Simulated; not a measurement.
**MoF4: a trial structure relaxed**

Where does MoF4 go from the start given, SiF4 type (I-43m, No. 217)?

Program: an electronic-structure code. Level of theory: DFT PBE, scalar-relativistic, plane waves, PAW. These are calculated values, not measurements.

### Step 1. Starting point

The structure is cubic, space group I-43m (No. 217). The conventional cell has a = 5.531 Å, b = 5.531 Å, c = 5.531 Å, α = 90.00°, β = 90.00°, γ = 90.00°. Mo (site symmetry -43m) has 4 F at 1.65 Å as nearest neighbours. Around F (site symmetry 3m) lie 1 Mo at 1.65 Å.

Coordinates:

```cif
data_structure
_symmetry_space_group_name_H-M 'I-43m'
_symmetry_Int_Tables_number 217
_cell_length_a 5.5308
_cell_length_b 5.5308
_cell_length_c 5.5308
_cell_angle_alpha 90.000
_cell_angle_beta 90.000
_cell_angle_gamma 90.000
_cell_volume 169.19
loop_
_atom_site_label
_atom_site_type_symbol
_atom_site_symmetry_multiplicity
_atom_site_Wyckoff_symbol
_atom_site_fract_x
_atom_site_fract_y
_atom_site_fract_z
_atom_site_occupancy
Mo1 Mo 2 a 0.00000 0.00000 0.00000 1
F1 F 8 c 0.17200 0.17200 0.17200 1
```

### Step 2. A first look at the start

File input.yaml:

```yaml
crystal:
  lattice:
    - [-2.7654108359, 2.7654108359, 2.7654108359]
    - [2.7654108359, -2.7654108359, 2.7654108359]
    - [2.7654108359, 2.7654108359, -2.7654108359]
  atoms:
    - { symbol: Mo, position: [0.0, 0.0, 0.0], spin: 1.0 }
    - { symbol: F, position: [0.344, 0.344, 0.344] }
    - { symbol: F, position: [0.656, 0.0, 0.0] }
    - { symbol: F, position: [0.0, 0.0, 0.656] }
    - { symbol: F, position: [0.0, 0.656, 0.0] }
basis:
  ecutwfc: 420
kpoints:
  mp_grid: { grid: [6, 6, 6] }
hamiltonian:
  xc: pbe
scf:
  occupations: { method: gaussian, width: 0.1 }
  lower_state_search: "off"
output:
  forces: true
  stress: true
  eigenvalues: true
  populations: true
magnetization:
  spin_polarized: true
```

Command:

```bash
> dft run input.yaml --threads 1 --pin off --max-ram 2560MiB --backend cpu --events-out ev --progress --plain --runs-dir out
```

What it wrote (excerpt; [...] marks lines left out):

```text
[...]
SCF converged after 11 iterations
Magnetization: 2.0000 μB (22.0000 up, 20.0000 down)
Absolute magnetization: 2.0333 μB (∫|ρ↑−ρ↓|, with the PAW one-centre terms)
Spin contamination: 0.0018 ħ² per cell (⟨S²⟩ above its minimum at these occupations)
Per-site moments (μB) at R_I (Å): [(0.7050896472891076, 0.6796771709572472), (0.09272799424185622, 0.6796771709572473), (0.09272799424185642, 0.6796771709572472), (0.09272799424185642, 0.6796771709572472), (0.09272799424185625, 0.6796771709572472)]
Free energy (F): -8184.822267 eV
[...]
E sigma→0 (E₀):  -8184.822267 eV
Fermi energy:    6.839971 eV
[...]
--- Forces (eV/Å), atoms counted from 1 ---
[...]
  atom   3  F      7.23652298    -7.23652298    -7.23652298
  atom   4  F     -7.23652298    -7.23652298     7.23652298
  atom   5  F     -7.23652298     7.23652298    -7.23652298
[...]
--- Stress (GPa, compression-positive) ---
       52.185470       0.000000       0.000000
        0.000000      52.185470       0.000000
        0.000000       0.000000      52.185470
  P = ⅓ Tr σ = 52.1855 GPa (521.855 kbar)
--- Band table (eV; the first three rows and the last of 32) ---
[... band rows left out ...]
[...]
--- Löwdin populations: 5 sites ---
  site symbol       q [e]    m [muB]
     0     Mo     12.3489     1.4618
     1      F      7.3473     0.1119
     2      F      7.3473     0.1119
     3      F      7.3473     0.1119
     4      F      7.3473     0.1119
  spilling = 0.006234 (of n_electrons = 42.000000)
```

Wall time 8.7 s (1 thread of Arm Neoverse V2, shared host); peak memory 0.36 GiB.

Site by site:

```tsv
atom	moment in the atom's sphere (μB)	Löwdin electrons
Mo1	0.71	12.35
F2	0.09	7.35
F3	0.09	7.35
F4	0.09	7.35
F5	0.09	7.35
```

The Löwdin counts miss 0.26 of the 42 electrons, which the atomic orbitals do not span, so they are no charges.

Read-out: pressure 52.2 GPa, largest force 12.53 eV/Å, gap on this mesh 0.84 eV. Stress or forces are large, so a loose relaxation on a coarse mesh comes first.

(Part 1 of 3 ends here.)
